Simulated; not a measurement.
# LuAlP2 (ordered alloy on rocksalt lattice): Wannier inputs, tried as typed

Aim: run 5 Wannier inputs for LuAlP2 (ordered alloy on rocksalt lattice) as typed, and read from each log whether it ends well.

Computed with an electronic-structure code (plane waves, PAW; the settings change from run to run, as each input shows, unless a step's input says otherwise).

3 further runs of the same task are left out: 3 that didn't finish. Runs told in other sessions of the task aren't counted.

**1. Starting point**

Symmetry: R-3m, No. 166, trigonal system. The conventional cell has a = 3.753 Å, b = 3.753 Å, c = 18.260 Å, α = 90.00°, β = 90.00°, γ = 120.00°. Al (site symmetry -3m) is surrounded by 6 P at 2.56 Å. Lu (site symmetry -3m) is surrounded by 6 P at 2.74 Å. Around P (site symmetry 3m) lie 3 Al at 2.56 Å and 3 Lu at 2.74 Å.

Coordinates:

```cif
data_structure
_symmetry_space_group_name_H-M 'R-3m:H'
_symmetry_Int_Tables_number 166
_cell_length_a 3.7525
_cell_length_b 3.7525
_cell_length_c 18.2605
_cell_angle_alpha 90.000
_cell_angle_beta 90.000
_cell_angle_gamma 120.000
_cell_volume 222.69
loop_
_atom_site_label
_atom_site_type_symbol
_atom_site_symmetry_multiplicity
_atom_site_Wyckoff_symbol
_atom_site_fract_x
_atom_site_fract_y
_atom_site_fract_z
_atom_site_occupancy
Al1 Al 3 a 0.00000 0.00000 0.00000 1
Lu1 Lu 3 b 0.66667 0.33333 0.83333 1
P1 P 6 c 0.33333 0.66667 0.92554 1
```

The cell was relaxed beforehand with r2SCAN; those runs aren't shown. No run includes spin-orbit coupling, which matters for Lu.

**2. Run 1**

Input file input.yaml:

```yaml
crystal:
  lattice:
    - [1.8762713707, 1.083265781, 6.0868318965]
    - [-1.8762713707, 1.083265781, 6.0868318965]
    - [0.0, -2.1665315619, 6.0868318965]
  atoms:
    - { symbol: Al, position: [1.0, 0.0, 0.0] }
    - { symbol: Lu, position: [0.5, 0.5, 0.5] }
    - { symbol: P, position: [0.2588714076, 0.2588714076, 0.2588714076] }
    - { symbol: P, position: [0.7411285924, 0.7411285924, 0.7411285924] }
kpoints:
  mp_grid: { grid: [6, 6, 6] }
  band_path:
    path:
      - [[0.0, 0.0, 0.0], [0.5, 0.5, 0.5], [0.812218085922, 0.187781914078, 0.5]]
      - [[0.5, -0.187781914078, 0.187781914078], [0.5, -1.260836165834e-16, 1.527436925939e-17], [0.0, 0.0, 0.0], [0.343890957039, -0.343890957039, 2.664642890069e-17]]
      - [[0.656109042961, -2.521672331669e-16, 0.343890957039], [0.5, -1.814882402455e-16, 0.5], [0.0, 0.0, 0.0]]
    npoints: 10
hamiltonian:
  xc: pbe
scf:
  occupations: { method: fermi_dirac, width: 0.02 }
  n_extra_bands: 6
output:
  forces: false
  stress: false
  eigenvalues: true
  wannier:
    kmesh: [6, 6, 6]
    projections: [{ species: P, l: s, shell: 3 }, { species: P, l: p, shell: 3 }]
    minimise: true
    write_hr: true
    conv_tol: 1.0e-08
    max_iter: 3000
```

Command:

```console
dft run input.yaml --threads 4 --pin off --max-ram 3686MiB --backend cpu --events-out ev --progress --plain --runs-dir out
```

Standard output, shortened:

```text
Warning: RAYON_NUM_THREADS=4 ignored (pool sized by the plan → 4); use --threads N
[...]
Lu: projections on atomic orbitals take those of the free atom [Kr 4d10] 4f14 5s2 5p6 5d1 6s2, of charge +0.00 (hamiltonian.pseudopotentials.projection_atoms); the dataset's partial waves leave at most 5.1e-5 of an orbital's norm unspanned inside its sphere
scf.n_extra_bands = 6 over 19 filled bands (N_el = 38.0): the run solves 25 bands
[...]
Pseudopotentials: kind: paw
Pseudopotential: Al, paw, valence charge 3, recommended cutoff 420 eV (normal), Al.paw
Pseudopotential: Lu, paw, valence charge 25, recommended cutoff 420 eV (normal), Lu.paw
Pseudopotential: P, paw, valence charge 5, recommended cutoff 420 eV (normal), P.paw
Functional definition: PBE
[...]
Crystal: 4 atoms, lattice volume = 74.229 Å³
Basis set: ecut = 420 eV, 1443 PW (Γ), FFT grids on a1−a3, a2−a3, a3
Bands: 25, of which v1, the nominal top of the filled ones, is band 19 counted from 1 (18 counted from 0)
Symmetry: 12 space group operations
Space group: R-3m (ITA 166), of the structure as read, at distance tolerance 4.2e-5 Å
k-points: 32 of 216
[...]
SCF iter   1: F=—  HF=-16784.724340 eV  |F-HF|=—  |Δ(HF+E_count)|=         —  Δρ=1.89e-3  dr2=7.01e-3  ethr=1.77e-3  ⟨swp⟩=7.3  Hψ=4400  notcnv=0
[...]
SCF iter   7: F=-16784.722400 eV  HF=-16784.722400 eV  |F-HF|=1.96e-9  |Δ(HF+E_count)|=   4.61e-8  Δρ=1.04e-5  dr2=8.81e-8  ethr=2.63e-10  ⟨swp⟩=7.8  Hψ=3823  notcnv=0
[...]
NSCF: frozen V_eff on 73 k-points
NSCF: frozen V_eff on 35 k-points
WARN: eigensolver did not converge in 6 slots of this pass, the one above among them; of largest residual over every band (k=3): 1 band(s) unlocked (lowest unlocked band 23, counted from 0; max residual 6.15e-4 eV among the unlocked bands, 6.15e-4 eV over every band); of lowest unlocked [...]
the Wannier pass solved 35 of the 216 points of its mesh, and has the states at the others by symmetry: states obtained by the crystal's operations at points that were solved too leave a residual of 3.40e-13 eV (read by the count's bands and the next), within 8.33e-6 eV
SCF converged after 7 iterations
Free energy (F): -16784.722400 eV
[...]
E sigma→0 (E₀):  -16784.722041 eV
Entropy (-TS):   -0.000719 eV (-0.180 meV/atom)
Fermi energy:    10.851411 eV
[...]
--- Band table (eV; the first three rows and the last of 32) ---
  k-point 0: bands = ["-45.0895", "-15.8790", "-15.7126", "-15.7126", "-1.4476", "1.1807", "4.8530", "6.1065", "6.1067", "6.1067", "6.1290", "6.1505", "6.1505", "6.1906", "9.2630", "9.2630", "10.8662", "10.8662", "11.4496", "12.8537", "13.2301", "13.2301", "13.9813", "14.1560", "14.9732"]
[...]
Wannier search: line search 1 of at most 3000: gauge-dependent spread (as the search counts it) 5.7934554 Å², largest recent change 7.7e-1 Å² and fall left 4.4e-3 Å² against conv_tol 1.0e-8 Å², 0 stops escaped
```

Wall time 3.2 s (4 threads of Arm Neoverse V2, shared host); peak memory 0.42 GiB.

The run ended, but the log doubts its result. The cause: the eigensolver left some bands unconverged. The analysis is set aside.

**3. Run 2**

input.yaml: that of step 2 with these lines changed.

```diff
@@ -28,3 +28,3 @@
   wannier:
-    kmesh: [6, 6, 6]
+    kmesh: [4, 4, 4]
     projections: [{ species: P, l: s, shell: 3 }, { species: P, l: p, shell: 3 }]
```

Command:

```console
dft run input.yaml --threads 4 --pin off --max-ram 3686MiB --backend cpu --events-out ev --progress --plain --runs-dir out
```

Standard output, shortened:

```text
Warning: RAYON_NUM_THREADS=4 ignored (pool sized by the plan → 4); use --threads N
[...]
Lu: projections on atomic orbitals take those of the free atom [Kr 4d10] 4f14 5s2 5p6 5d1 6s2, of charge +0.00 (hamiltonian.pseudopotentials.projection_atoms); the dataset's partial waves leave at most 5.1e-5 of an orbital's norm unspanned inside its sphere
scf.n_extra_bands = 6 over 19 filled bands (N_el = 38.0): the run solves 25 bands
[...]
[... 5 set-up lines as earlier in the session ...]
[...]
Crystal: 4 atoms, lattice volume = 74.229 Å³
Basis set: ecut = 420 eV, 1443 PW (Γ), FFT grids on a1−a3, a2−a3, a3
Bands: 25, of which v1, the nominal top of the filled ones, is band 19 counted from 1 (18 counted from 0)
[... 1 set-up line as earlier in the session ...]
[...]
NSCF: frozen V_eff on 73 k-points
NSCF: frozen V_eff on 16 k-points
WARN: eigensolver did not converge in 6 slots of this pass, the one above among them; of largest residual over every band (k=7): 1 band(s) unlocked (lowest unlocked band 24, counted from 0; max residual 4.09e-4 eV among the unlocked bands, 4.09e-4 eV over every band); of lowest unlocked [...]
the Wannier pass solved 16 of the 64 points of its mesh, and has the states at the others by symmetry: states obtained by the crystal's operations at points that were solved too leave a residual of 3.51e-13 eV (read by the count's bands and the next), within 8.33e-6 eV
SCF converged after 7 iterations
Free energy (F): -16784.722400 eV
[...]
E sigma→0 (E₀):  -16784.722041 eV
Entropy (-TS):   -0.000719 eV (-0.180 meV/atom)
Fermi energy:    10.851411 eV
[...]
--- Band table (eV; the first three rows and the last of 32) ---
[... band rows left out ...]
[...]
Wannier search: line search 1 of at most 3000: gauge-dependent spread (as the search counts it) 5.4908145 Å², largest recent change 5.9e-1 Å² and fall left 8.1e-3 Å² against conv_tol 1.0e-8 Å², 0 stops escaped
```

Run time: 2.3 s. Hardware: 4 threads of Arm Neoverse V2, shared host; peak memory 0.39 GiB.

The run ended, but the log doubts its result. The cause: the eigensolver left some bands unconverged. The analysis is set aside.

**4. Run 3**

input.yaml: that of step 3 with these lines changed.

```diff
@@ -28,3 +28,3 @@
   wannier:
-    kmesh: [4, 4, 4]
+    kmesh: [8, 8, 8]
     projections: [{ species: P, l: s, shell: 3 }, { species: P, l: p, shell: 3 }]
```

Command:

```console
dft run input.yaml --threads 4 --pin off --max-ram 3686MiB --backend cpu --events-out ev --progress --plain --runs-dir out
```

Standard output, shortened:

```text
Warning: RAYON_NUM_THREADS=4 ignored (pool sized by the plan → 4); use --threads N
[...]
Lu: projections on atomic orbitals take those of the free atom [Kr 4d10] 4f14 5s2 5p6 5d1 6s2, of charge +0.00 (hamiltonian.pseudopotentials.projection_atoms); the dataset's partial waves leave at most 5.1e-5 of an orbital's norm unspanned inside its sphere
scf.n_extra_bands = 6 over 19 filled bands (N_el = 38.0): the run solves 25 bands
[...]
[... 5 set-up lines as earlier in the session ...]
[...]
Crystal: 4 atoms, lattice volume = 74.229 Å³
Basis set: ecut = 420 eV, 1443 PW (Γ), FFT grids on a1−a3, a2−a3, a3
Bands: 25, of which v1, the nominal top of the filled ones, is band 19 counted from 1 (18 counted from 0)
[... 1 set-up line as earlier in the session ...]
[...]
NSCF: frozen V_eff on 73 k-points
NSCF: frozen V_eff on 68 k-points
WARN: eigensolver did not converge in 14 slots of this pass, the one above among them; of largest residual over every band (k=21): 1 band(s) unlocked (lowest unlocked band 24, counted from 0; max residual 4.60e-3 eV among the unlocked bands, 4.60e-3 eV over every band); of lowest unlocked [...]
the Wannier pass solved 68 of the 512 points of its mesh, and has the states at the others by symmetry: states obtained by the crystal's operations at points that were solved too leave a residual of 4.50e-13 eV (read by the count's bands and the next), within 8.33e-6 eV
SCF converged after 7 iterations
Free energy (F): -16784.722400 eV
[...]
E sigma→0 (E₀):  -16784.722041 eV
Entropy (-TS):   -0.000719 eV (-0.180 meV/atom)
Fermi energy:    10.851411 eV
[...]
--- Band table (eV; the first three rows and the last of 32) ---
[... band rows left out ...]
[...]
Wannier search: line search 1 of at most 3000: gauge-dependent spread (as the search counts it) 6.0174983 Å², largest recent change 9.1e-1 Å² and fall left 3.1e-3 Å² against conv_tol 1.0e-8 Å², 0 stops escaped
```

It took 4.7 s on 4 threads of Arm Neoverse V2, shared host; peak memory 0.58 GiB.

The run ended, but the log doubts its result. The cause: the eigensolver left some bands unconverged. The analysis is set aside.

**5. Run 4**

input.yaml: that of step 4 with these lines changed.

```diff
@@ -28,4 +28,4 @@
   wannier:
-    kmesh: [8, 8, 8]
-    projections: [{ species: P, l: s, shell: 3 }, { species: P, l: p, shell: 3 }]
+    kmesh: [6, 6, 6]
+    projections: [{ species: P, l: p, shell: 3 }]
     minimise: true
```

Command:

```console
dft run input.yaml --threads 4 --pin off --max-ram 3686MiB --backend cpu --events-out ev --progress --plain --runs-dir out
```

Standard output, shortened:

```text
Warning: RAYON_NUM_THREADS=4 ignored (pool sized by the plan → 4); use --threads N
[...]
Lu: projections on atomic orbitals take those of the free atom [Kr 4d10] 4f14 5s2 5p6 5d1 6s2, of charge +0.00 (hamiltonian.pseudopotentials.projection_atoms); the dataset's partial waves leave at most 5.1e-5 of an orbital's norm unspanned inside its sphere
scf.n_extra_bands = 6 over 19 filled bands (N_el = 38.0): the run solves 25 bands
[...]
[... 5 set-up lines as earlier in the session ...]
[...]
Crystal: 4 atoms, lattice volume = 74.229 Å³
Basis set: ecut = 420 eV, 1443 PW (Γ), FFT grids on a1−a3, a2−a3, a3
Bands: 25, of which v1, the nominal top of the filled ones, is band 19 counted from 1 (18 counted from 0)
[... 1 set-up line as earlier in the session ...]
[...]
NSCF: frozen V_eff on 73 k-points
NSCF: frozen V_eff on 35 k-points
WARN: eigensolver did not converge in 6 slots of this pass, the one above among them; of largest residual over every band (k=3): 1 band(s) unlocked (lowest unlocked band 23, counted from 0; max residual 6.15e-4 eV among the unlocked bands, 6.15e-4 eV over every band); of lowest unlocked [...]
the Wannier pass solved 35 of the 216 points of its mesh, and has the states at the others by symmetry: states obtained by the crystal's operations at points that were solved too leave a residual of 3.40e-13 eV (read by the count's bands and the next), within 8.33e-6 eV
SCF converged after 7 iterations
Free energy (F): -16784.722400 eV
[...]
E sigma→0 (E₀):  -16784.722041 eV
Entropy (-TS):   -0.000719 eV (-0.180 meV/atom)
Fermi energy:    10.851411 eV
[...]
--- Band table (eV; the first three rows and the last of 32) ---
[... band rows left out ...]
[...]
Wannier search: line search 1 of at most 3000: gauge-dependent spread (as the search counts it) 0.8508402 Å², largest recent change 9.5e-2 Å² and fall left 9.6e-5 Å² against conv_tol 1.0e-8 Å², 0 stops escaped
```

It took 3 s on 4 threads of Arm Neoverse V2, shared host; peak memory 0.41 GiB.

The run ended, but the log doubts its result. The cause: the eigensolver left some bands unconverged. The analysis is set aside.

**6. Run 5**

input.yaml: that of step 5 with these lines changed.

```diff
@@ -29,3 +29,3 @@
     kmesh: [6, 6, 6]
-    projections: [{ species: P, l: p, shell: 3 }]
+    projections: [{ species: Lu, l: d, shell: 5 }, { species: P, l: p, shell: 3 }]
     minimise: true
```

Command:

```console
dft run input.yaml --threads 4 --pin off --max-ram 3686MiB --backend cpu --events-out ev --progress --plain --runs-dir out
```

Standard output, shortened:

```text
Warning: RAYON_NUM_THREADS=4 ignored (pool sized by the plan → 4); use --threads N
[...]
Lu: projections on atomic orbitals take those of the free atom [Kr 4d10] 4f14 5s2 5p6 5d1 6s2, of charge +0.00 (hamiltonian.pseudopotentials.projection_atoms); the dataset's partial waves leave at most 5.1e-5 of an orbital's norm unspanned inside its sphere
scf.n_extra_bands = 6 over 19 filled bands (N_el = 38.0): the run solves 25 bands
[...]
[... 5 set-up lines as earlier in the session ...]
[...]
Crystal: 4 atoms, lattice volume = 74.229 Å³
Basis set: ecut = 420 eV, 1443 PW (Γ), FFT grids on a1−a3, a2−a3, a3
Bands: 25, of which v1, the nominal top of the filled ones, is band 19 counted from 1 (18 counted from 0)
[... 1 set-up line as earlier in the session ...]
[...]
WARN: eigensolver did not converge in 6 slots of this pass, the one above among them; of largest residual over every band (k=3): 1 band(s) unlocked (lowest unlocked band 23, counted from 0; max residual 6.15e-4 eV among the unlocked bands, 6.15e-4 eV over every band); of lowest unlocked [...]
NSCF: frozen V_eff on 35 k-points
the Wannier pass solved 35 of the 216 points of its mesh, and has the states at the others by symmetry: states obtained by the crystal's operations at points that were solved too leave a residual of 4.17e-13 eV (read by the count's bands and the next), within 8.33e-6 eV
NSCF: frozen V_eff on 35 k-points
the Wannier pass solved 35 of the 216 points of its mesh, and has the states at the others by symmetry: states obtained by the crystal's operations at points that were solved too leave a residual of 4.70e-13 eV (read by the count's bands and the next), within 8.33e-6 eV
SCF converged after 7 iterations
Free energy (F): -16784.722400 eV
[...]
E sigma→0 (E₀):  -16784.722041 eV
Entropy (-TS):   -0.000719 eV (-0.180 meV/atom)
Fermi energy:    10.851411 eV
[...]
--- Band table (eV; the first three rows and the last of 32) ---
[... band rows left out ...]
[...]
Wannier search: line search 1 of at most 3000: gauge-dependent spread (as the search counts it) 4.0246028 Å², largest recent change 9.7e-1 Å² and fall left 3.6e-3 Å² against conv_tol 1.0e-8 Å², 0 stops escaped
```

Wall time 8.2 s (4 threads of Arm Neoverse V2, shared host); peak memory 0.56 GiB.

The run ended, but the log doubts its result. The cause: the eigensolver left some bands unconverged. The analysis is set aside.

**7. Summary**

| run | settings | ended | fault | time |
| --- | --- | --- | --- | --- |
| 1 | PBE, 8 functions, 6×6×6 | ended with warnings | the eigensolver left some bands unconverged | 3.2 s |
| 2 | PBE, 8 functions, 4×4×4 | ended with warnings | the eigensolver left some bands unconverged | 2.3 s |
| 3 | PBE, 8 functions, 8×8×8 | ended with warnings | the eigensolver left some bands unconverged | 4.7 s |
| 4 | PBE, 6 functions, 6×6×6 | ended with warnings | the eigensolver left some bands unconverged | 3 s |
| 5 | PBE, 11 functions, 6×6×6 | ended with warnings | the eigensolver left some bands unconverged | 8.2 s |

In words: 5 ended with warnings. No run passed without a fault or warning, so no result is quoted.
